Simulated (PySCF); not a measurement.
# C2H13AlN2Si: runs on many settings

Which settings matter for C2H13AlN2Si (`C[NH][Al@H-]([NH3+])[CH2][SiH3]`)?

The runs use PySCF 2.14.0, with density-fitted response routines of our own; the level of theory stands in each step. All values are computed, except where a source is named. Atoms count from 0, in the outputs and in this text.

## 1. The starting structure

19 atoms, charge 0, multiplicity 1; geometry from: GFN2-xTB.

Bonds of the start (Å): C0–N1 1.46, N1–Al2 1.80, Al2–N3 2.07, Al2–C4 2.02, C4–Si5 1.89, C0–H6 1.09, C0–H7 1.10, C0–H8 1.10, N1–H9 1.02, Al2–H10 1.56, N3–H11 1.02, N3–H12 1.02, N3–H13 1.02, C4–H14 1.10, C4–H15 1.10, Si5–H16 1.48, Si5–H17 1.47, Si5–H18 1.47.

## 2. Nuclear shieldings: PBE0/pcSseg-1

The job: settings as JSON, then the geometry in Å.

```
{"job": {"kind": "nmr", "xc": "PBE0", "basis": "pcSseg-1"}, "charge": 0, "multiplicity": 1}
C     -1.381209     2.400692     0.064891
N     -1.594317     0.962098     0.126617
Al    -0.707531    -0.296068    -0.809706
N     -0.891339    -1.904015     0.485203
C      1.301639    -0.164427    -0.962573
Si     2.421811    -0.568253     0.502645
H     -0.475227     2.592360    -0.508924
H     -2.209953     2.923075    -0.426919
H     -1.253064     2.836191     1.063242
H     -2.432168     0.781582     0.671257
H     -1.450131    -0.936668    -2.017740
H     -0.500830    -2.719089     0.023201
H     -1.850616    -2.111430     0.745617
H     -0.349425    -1.724404     1.326532
H      1.620803    -0.786197    -1.810772
H      1.539060     0.862656    -1.273257
H      2.376296    -2.021803     0.785870
H      1.994859     0.107862     1.737763
H      3.831537    -0.224911     0.269593
```

With the program's defaults for keys left out, this is: GIAO PBE0/pcSseg-1 NMR shielding, non-relativistic, gas phase.

The run is started by

```
$ OMP_NUM_THREADS=1 python probes_run.py task.json out
```

This one command runs all jobs of the session in turn.

The program printed:

```text
coarse grid: 15608 points
cycle   1  E = -724.8740163831  dE =  6.675e-02  |g| = 6.235e-01  |ddm| = 3.655e+00
cycle   2  E = -724.8028551532  dE =  7.116e-02  |g| = 8.306e-01  |ddm| = 1.585e+00
cycle   3  E = -724.9705334270  dE = -1.677e-01  |g| = 7.943e-02  |ddm| = 1.031e+00
cycle   4  E = -724.9716178916  dE = -1.084e-03  |g| = 3.679e-02  |ddm| = 9.557e-02
cycle   5  E = -724.9719151185  dE = -2.972e-04  |g| = 7.552e-03  |ddm| = 3.658e-02
cycle   6  E = -724.9719290678  dE = -1.395e-05  |g| = 1.643e-03  |ddm| = 8.498e-03
cycle   7  E = -724.9719297118  dE = -6.440e-07  |g| = 4.272e-04  |ddm| = 1.709e-03
final grid: 138056 points
cycle   8  E = -724.9987291124  dE = -2.471e-05  |g| = 9.163e-03  |ddm| = 2.192e-02
cycle   9  E = -724.9987163783  dE =  1.273e-05  |g| = 1.191e-02  |ddm| = 1.840e-02
cycle  10  E = -724.9987484155  dE = -3.204e-05  |g| = 7.841e-04  |ddm| = 1.044e-02
cycle  11  E = -724.9987485287  dE = -1.131e-07  |g| = 2.409e-04  |ddm| = 7.414e-04
cycle  12  E = -724.9987485400  dE = -1.133e-08  |g| = 5.395e-05  |ddm| = 2.155e-04
cycle  13  E = -724.9987485405  dE = -5.334e-10  |g| = 2.138e-05  |ddm| = 6.881e-05
converged SCF energy = -724.9987485405

GIAO shielding tensors (ppm)
atom      isotropic    diamagn.    paramagn.     s11        s22        s33       span
  0 C      152.910     241.394     -88.484    127.007    147.428    184.295     57.287
  1 N      246.900     322.605     -75.705    221.680    242.405    276.615     54.935
  2 Al     429.205     797.198    -367.993    385.071    433.606    468.939     83.867
  3 N      230.827     319.022     -88.195    219.933    230.279    242.269     22.336
  4 C      206.532     256.993     -50.461    199.322    203.783    216.492     17.170
  5 Si     427.403     880.325    -452.921    390.552    407.327    484.331     93.779
  6 H       29.048      30.383      -1.335     24.292     28.905     33.947      9.655
  7 H       28.599      27.050       1.549     23.105     26.431     36.261     13.155
  8 H       28.645      28.784      -0.139     23.424     26.498     36.013     12.589
  9 H       32.416      33.869      -1.453     23.067     32.508     41.672     18.605
 10 H       27.513      30.911      -3.398     24.199     25.084     33.256      9.057
 11 H       29.963      30.698      -0.735     23.935     26.530     39.424     15.489
 12 H       29.893      30.219      -0.326     23.704     25.892     40.084     16.380
 13 H       29.503      32.633      -3.130     23.692     26.755     38.063     14.372
 14 H       32.740      31.537       1.203     27.561     29.417     41.242     13.681
 15 H       32.285      32.699      -0.414     27.376     29.579     39.898     12.521
 16 H       27.924      30.329      -2.405     24.406     26.803     32.563      8.156
 17 H       27.696      30.479      -2.783     24.105     26.600     32.385      8.279
 18 H       27.497      28.874      -1.377     23.707     24.999     33.787     10.080
```

It took 81 s on 1 thread of Intel Xeon Platinum 8259CL at 2.50GHz, shared host; peak memory 0.83 GiB.

Shifts follow as δ = σ(reference) − σ, with reference shieldings (ppm) from runs at the same level and on the same kind of geometry: 1H TMS 31.72, 13C TMS 186.9, 29Si TMS 349.2, 15N NH3 267.7, 27Al AlH4- 490.0. The references are single molecules in the gas phase, so shifts against H2O, NH3, PH3, H3PO4 or CFCl3 are not on the usual liquid scales and can be off by tens of ppm. Shifts against hydride references such as AlH4− lie on their own scale. Atoms listed in one row are averaged.

```
        atoms                                     environment  σ (ppm)  δ (ppm)
           C0                       methyl carbon bonded to N    152.9     34.0
           C4                     sp3 CH2 bonded to Al and Si    206.5    -19.6
          H10       hydrogen on an aluminium bonded to C, 2 N    27.51     4.20
H16, H17, H18               hydrogen on a silicon bonded to C    27.71     4.01
   H6, H7, H8         hydrogen on a methyl carbon bonded to N    28.76     2.95
H11, H12, H13  hydrogen on a donor nitrogen of a Lewis adduct    29.79     1.93
          H15      hydrogen on an sp3 CH2 bonded to Al and Si    32.28    -0.57
           H9          hydrogen on a nitrogen bonded to C, Al    32.42    -0.70
          H14      hydrogen on an sp3 CH2 bonded to Al and Si    32.74    -1.02
           N3                donor nitrogen of a Lewis adduct    230.8     36.9
           N1                     nitrogen bonded to C, Al, H    246.9     20.8
          Al2                   aluminium bonded to C, 2 N, H    429.2     60.8
          Si5                        silicon bonded to C, 3 H    427.4    -78.2
```

The run also stored atomic charges by several schemes (e):

```
atoms  Mulliken    IAO  Hirshfeld  ESP fit
   C0     -0.08  -0.28      -0.08     0.00
   N1     -0.79  -0.73      -0.33    -0.85
  Al2      1.00   0.86       0.40     0.88
   N3     -0.48  -0.61      -0.16    -0.85
   C4     -0.95  -0.90      -0.31    -0.55
  Si5      0.44   0.58       0.28     0.47
```

Mayer bond orders: C0–N1 0.99, N1–Al2 0.93, Al2–N3 0.34, Al2–C4 0.70, C4–Si5 1.00.

The fields below are evaluated on a grid from the run's orbitals.

Frontier orbitals at PBE0/pcSseg-1, with the share of their density that lies nearest to each atom:

```
orbital  energy (eV)                                lies on
   HOMO        -5.56      N1 62 %; 4 H atoms about 7 % each
   LUMO         0.12  H11, H12, H13 about 22 % each; N3 8 %
```

ELF in a plane through or near 7 of the atoms.

Ten even steps from ' ' (0.00) to '@' (1.00):
```
                                                        
                                                        
                                                        
          ::****==                                      
        ++@@@@@@@@++                                    
        %%@@@@@@@@##::            --::..                
        **@@@@@@%%--....        ..++++==::..            
          --**--++##..--..        ==**++++====--        
        ..++##====##..==::      ..--==::==######..      
        %%@@@@@@%%--::::......++%%##%%**====++++        
      ..@@@@@@@@@@++..      ::##@@==++++..              
        %%@@@@@@%%..    ..::..--####@@@@**              
        ..++##--    ..**##%%++....++@@@@%%::            
                  ..==##==++**::    ++##==              
                  ==**####@@@@##..                      
                  ..----##@@@@@@--                      
                        --%%@@##                        
                                                        
                                                        
                                                        
```
The map spans 12.4 Å across and 10.9 Å up, centred on the molecule. Atoms in the plane (x, y in Å): C0 (2.6, 0.9), N3 (-0.6, -2.1), Si5 (-2.2, 1.1), H9 (2.3, -1.0), H12 (0.0, -2.9), H16 (-3.1, 0.0), H18 (-3.1, 2.3).

On the surface of density 0.002 e/bohr³ the electrostatic potential runs from -1.33 to 2.44 V.

## 3. Excited states and response: PBE0/def2-SVPD

Same as in step 2 but for these lines:

```diff
@@ -1,2 +1,2 @@
-{"job": {"kind": "nmr", "xc": "PBE0", "basis": "pcSseg-1"}, "charge": 0, "multiplicity": 1}
+{"job": {"kind": "uv", "xc": "PBE0", "basis": "def2-SVPD", "nstates": 6, "ntriplets": 2}, "charge": 0, "multiplicity": 1}
 C     -1.381209     2.400692     0.064891
```

With the program's defaults for keys left out, this is: TDDFT PBE0/def2-SVPD, vertical, gas phase, core orbitals frozen in the response.

The program printed:

```text
coarse grid: 15608 points
cycle   1  E = -724.5698052640  dE =  2.505e-02  |g| = 6.064e-01  |ddm| = 5.983e+00
cycle   2  E = -724.4869132915  dE =  8.289e-02  |g| = 8.377e-01  |ddm| = 2.033e+00
cycle   3  E = -724.6645194460  dE = -1.776e-01  |g| = 8.471e-02  |ddm| = 1.387e+00
cycle   4  E = -724.6658190256  dE = -1.300e-03  |g| = 4.040e-02  |ddm| = 1.320e-01
cycle   5  E = -724.6662034629  dE = -3.844e-04  |g| = 7.263e-03  |ddm| = 5.932e-02
cycle   6  E = -724.6662180288  dE = -1.457e-05  |g| = 1.688e-03  |ddm| = 1.737e-02
cycle   7  E = -724.6662187274  dE = -6.986e-07  |g| = 4.632e-04  |ddm| = 3.033e-03
final grid: 138056 points
cycle   8  E = -724.7514480530  dE = -3.061e-05  |g| = 8.998e-03  |ddm| = 1.156e-01
cycle   9  E = -724.7514338389  dE =  1.421e-05  |g| = 1.193e-02  |ddm| = 2.361e-02
cycle  10  E = -724.7514675271  dE = -3.369e-05  |g| = 8.389e-04  |ddm| = 1.264e-02
cycle  11  E = -724.7514676754  dE = -1.484e-07  |g| = 1.999e-04  |ddm| = 1.214e-03
cycle  12  E = -724.7514676836  dE = -8.131e-09  |g| = 5.877e-05  |ddm| = 3.620e-04
cycle  13  E = -724.7514676844  dE = -8.363e-10  |g| = 1.929e-05  |ddm| = 1.122e-04
converged SCF energy = -724.7514676844

Static polarisability (au): isotropic 101.014, principal 91.171 99.900 111.972

Singlet excitations
state   eV       nm        f      main configurations
  1   4.3316    286.2   0.02023   H->L 0.97
  2   5.0140    247.3   0.00709   H->L+1 0.88
  3   5.4984    225.5   0.01928   H->L+2 0.81, H->L+1 0.09
  4   5.9196    209.4   0.00685   H->L+3 0.46, H-1->L 0.26, H->L+4 0.25
  5   5.9321    209.0   0.00639   H-1->L 0.70, H->L+3 0.22
  6   6.0221    205.9   0.00503   H->L+4 0.61, H->L+3 0.25

Triplet excitations (Tamm-Dancoff, eV): 4.2086 4.8371
```

Wall time 89 s (1 thread of Intel Xeon Platinum 8259CL at 2.50GHz, shared host); peak memory 0.92 GiB.

Frontier orbitals and where they lie:

```
orbital     eV                        atoms
 HOMO−3  -8.82   C4 33 %, Si5 25 %, H16 9 %
 HOMO−2  -8.14  Al2 22 %, H10 21 %, C4 16 %
 HOMO−1  -7.26  C4 32 %, Al2 21 %, H10 16 %
   HOMO  -5.66    N1 58 %, C0 12 %, Al2 8 %
   LUMO  -0.39  Al2 25 %, H12 15 %, N3 13 %
 LUMO+1   0.55  Al2 26 %, Si5 11 %, C0 10 %
 LUMO+2   0.85   Al2 19 %, Si5 17 %, H9 9 %
```

With each of the 6 states as a Gaussian band of 0.4 eV half-width at 1/e, the curve within the window shown has maxima at 285 nm (ε 840), 219 nm (ε 1,100) L/(mol cm). Beyond the last state computed it falls off for lack of states. The curve at chosen wavelengths:

nm, ε (L/mol/cm) and a bar:
```
      196        328 #######
      201        603 ###############
      207        903 ########################
      212       1054 ############################
      218       1119 ##############################
      223       1092 #############################
      229        975 ##########################
      234        834 ######################
      240        664 #################
      245        552 ##############
      250        479 ###########
      256        453 ###########
      261        485 ############
      267        578 ##############
      272        678 #################
      278        784 ####################
      283        831 ######################
      288        827 ######################
      294        758 ####################
      299        662 #################
      305        524 #############
      310        409 #########
      316        287 ######
      321        205 ###
      327        131 #
      332         87
```

Leading natural transition orbitals of singlet state 1: the hole lies on N1 62 %; H9, H10 about 8 % each; H7, H8 about 6 % each; the particle on H12 29 %; H11, H13 about 17 % each; H9 10 %.

Further results of this job:

```
           property  computed
  dipole moment (D)      3.98
polarisability (Å³)     14.97
 HOMO–LUMO gap (eV)      5.27
      −ε(HOMO) (eV)      5.66
```

## 4. TDDFT and polarisability: X3LYP/pcSseg-1

Same as in step 3 but for these lines:

```diff
@@ -1,2 +1,2 @@
-{"job": {"kind": "uv", "xc": "PBE0", "basis": "def2-SVPD", "nstates": 6, "ntriplets": 2}, "charge": 0, "multiplicity": 1}
+{"job": {"kind": "uv", "xc": "X3LYP", "basis": "pcSseg-1", "nstates": 12, "ntriplets": 2, "tda": true}, "charge": 0, "multiplicity": 1}
 C     -1.381209     2.400692     0.064891
```

Method: TDA X3LYP/pcSseg-1, vertical, gas phase, core orbitals frozen in the response.

The program printed:

```text
coarse grid: 15608 points
cycle   1  E = -725.1922335747  dE =  7.846e-02  |g| = 6.989e-01  |ddm| = 3.671e+00
cycle   2  E = -725.0644092532  dE =  1.278e-01  |g| = 1.002e+00  |ddm| = 1.933e+00
cycle   3  E = -725.3103377971  dE = -2.459e-01  |g| = 1.021e-01  |ddm| = 1.356e+00
cycle   4  E = -725.3121327328  dE = -1.795e-03  |g| = 4.810e-02  |ddm| = 1.266e-01
cycle   5  E = -725.3126428408  dE = -5.101e-04  |g| = 9.083e-03  |ddm| = 4.777e-02
cycle   6  E = -725.3126633336  dE = -2.049e-05  |g| = 2.220e-03  |ddm| = 1.089e-02
cycle   7  E = -725.3126645309  dE = -1.197e-06  |g| = 4.828e-04  |ddm| = 2.197e-03
final grid: 138056 points
cycle   8  E = -725.3443768617  dE = -2.467e-05  |g| = 7.369e-03  |ddm| = 2.061e-02
cycle   9  E = -725.3443667332  dE =  1.013e-05  |g| = 1.000e-02  |ddm| = 1.486e-02
cycle  10  E = -725.3443890063  dE = -2.227e-05  |g| = 7.112e-04  |ddm| = 8.840e-03
cycle  11  E = -725.3443891029  dE = -9.669e-08  |g| = 2.155e-04  |ddm| = 7.176e-04
cycle  12  E = -725.3443891119  dE = -8.932e-09  |g| = 5.666e-05  |ddm| = 2.063e-04
cycle  13  E = -725.3443891125  dE = -6.341e-10  |g| = 1.827e-05  |ddm| = 6.702e-05
converged SCF energy = -725.3443891125

Static polarisability (au): isotropic 87.612, principal 78.162 86.497 98.176

Singlet excitations
state   eV       nm        f      main configurations
  1   4.3572    284.6   0.02338   H->L 0.98
  2   5.0899    243.6   0.01148   H->L+1 0.88, H->L+2 0.09
  3   5.6189    220.7   0.02252   H->L+2 0.81, H->L+1 0.09
  4   5.9910    207.0   0.01002   H-1->L 0.96
  5   6.0760    204.1   0.00208   H->L+3 0.93
  6   6.4741    191.5   0.00701   H->L+5 0.88
  7   6.5859    188.3   0.02073   H->L+4 0.94
  8   6.7108    184.8   0.02074   H->L+6 0.86
  9   6.8044    182.2   0.08477   H-1->L+1 0.61, H-2->L 0.30
 10   6.9008    179.7   0.01086   H->L+7 0.49, H-2->L 0.33, H-1->L+1 0.14
 11   6.9676    177.9   0.08103   H->L+7 0.45, H-2->L 0.33, H-1->L+1 0.16
 12   7.1055    174.5   0.00993   H->L+8 0.62, H->L+9 0.21

Triplet excitations (Tamm-Dancoff, eV): 4.2182 4.8530
```

Wall time 45 s (1 thread of Intel Xeon Platinum 8259CL at 2.50GHz, shared host); peak memory 0.86 GiB.

This run: HOMO -5.38 eV, LUMO -0.18 eV; lowest singlet 4.36 eV.

## 5. Shielding tensors: BLYP/def2-SVP

Same as in step 4 but for these lines:

```diff
@@ -1,2 +1,2 @@
-{"job": {"kind": "uv", "xc": "X3LYP", "basis": "pcSseg-1", "nstates": 12, "ntriplets": 2, "tda": true}, "charge": 0, "multiplicity": 1}
+{"job": {"kind": "nmr", "xc": "BLYP", "basis": "def2-SVP", "pop": false, "scf": {"conv": 1e-11}}, "charge": 0, "multiplicity": 1}
 C     -1.381209     2.400692     0.064891
```

With the program's defaults for keys left out, this is: GIAO BLYP/def2-SVP NMR shielding, non-relativistic, gas phase.

The program printed:

```text
final grid: 138056 points
cycle   1  E = -724.8801965310  dE =  7.541e-02  |g| = 8.532e-01  |ddm| = 4.099e+00
cycle   2  E = -723.8054595969  dE =  1.075e+00  |g| = 1.984e+00  |ddm| = 6.351e+00
cycle   3  E = -725.0148204088  dE = -1.209e+00  |g| = 4.681e-01  |ddm| = 6.021e+00
cycle   4  E = -725.0682940127  dE = -5.347e-02  |g| = 1.174e-01  |ddm| = 6.261e-01
cycle   5  E = -725.0715143212  dE = -3.220e-03  |g| = 3.867e-02  |ddm| = 1.990e-01
cycle   6  E = -725.0719546933  dE = -4.404e-04  |g| = 1.770e-02  |ddm| = 6.954e-02
cycle   7  E = -725.0720333216  dE = -7.863e-05  |g| = 3.781e-03  |ddm| = 2.115e-02
cycle   8  E = -725.0720368572  dE = -3.536e-06  |g| = 8.739e-04  |ddm| = 5.456e-03
cycle   9  E = -725.0720370787  dE = -2.215e-07  |g| = 2.219e-04  |ddm| = 1.306e-03
cycle  10  E = -725.0720370903  dE = -1.159e-08  |g| = 8.797e-05  |ddm| = 2.808e-04
cycle  11  E = -725.0720370920  dE = -1.666e-09  |g| = 3.898e-05  |ddm| = 1.133e-04
cycle  12  E = -725.0720370924  dE = -3.795e-10  |g| = 4.978e-06  |ddm| = 4.362e-05
cycle  13  E = -725.0720370924  dE = -3.183e-12  |g| = 7.865e-07  |ddm| = 7.831e-06
converged SCF energy = -725.0720370924

GIAO shielding tensors (ppm)
atom      isotropic    diamagn.    paramagn.     s11        s22        s33       span
  0 C      155.103     242.156     -87.053    130.612    149.879    184.819     54.207
  1 N      234.941     313.420     -78.479    213.705    231.778    259.340     45.635
  2 Al     467.719     799.801    -332.082    431.520    467.920    503.718     72.198
  3 N      232.204     309.441     -77.238    225.617    229.949    241.045     15.428
  4 C      204.020     245.368     -41.347    197.770    202.031    212.259     14.489
  5 Si     472.816     880.349    -407.533    437.137    453.003    528.308     91.171
  6 H       29.148      32.304      -3.156     24.736     28.981     33.725      8.989
  7 H       28.740      26.921       1.819     23.786     26.727     35.707     11.920
  8 H       28.835      29.526      -0.690     24.142     26.846     35.518     11.376
  9 H       32.456      32.419       0.037     23.492     33.378     40.499     17.008
 10 H       27.414      31.905      -4.491     23.907     25.133     33.201      9.295
 11 H       30.196      30.513      -0.316     24.643     27.193     38.753     14.110
 12 H       30.225      30.033       0.192     24.678     26.567     39.431     14.754
 13 H       29.798      32.359      -2.561     24.392     27.357     37.645     13.253
 14 H       32.825      30.386       2.439     28.195     29.996     40.284     12.089
 15 H       32.347      31.620       0.728     28.101     30.151     38.790     10.689
 16 H       28.067      31.325      -3.257     24.753     26.967     32.481      7.728
 17 H       27.847      32.026      -4.179     24.526     26.710     32.304      7.778
 18 H       27.609      29.615      -2.006     24.101     25.117     33.609      9.508
```

Run time: 59 s. Hardware: 1 thread of Intel Xeon Platinum 8259CL at 2.50GHz, shared host; peak memory 0.67 GiB.

In short: δ C0 33.4, C4 -15.5, N3 35.8, N1 33.0, H10 4.39, H16 3.96 ppm (means over like atoms).

(Part 1 of 2 ends here.)
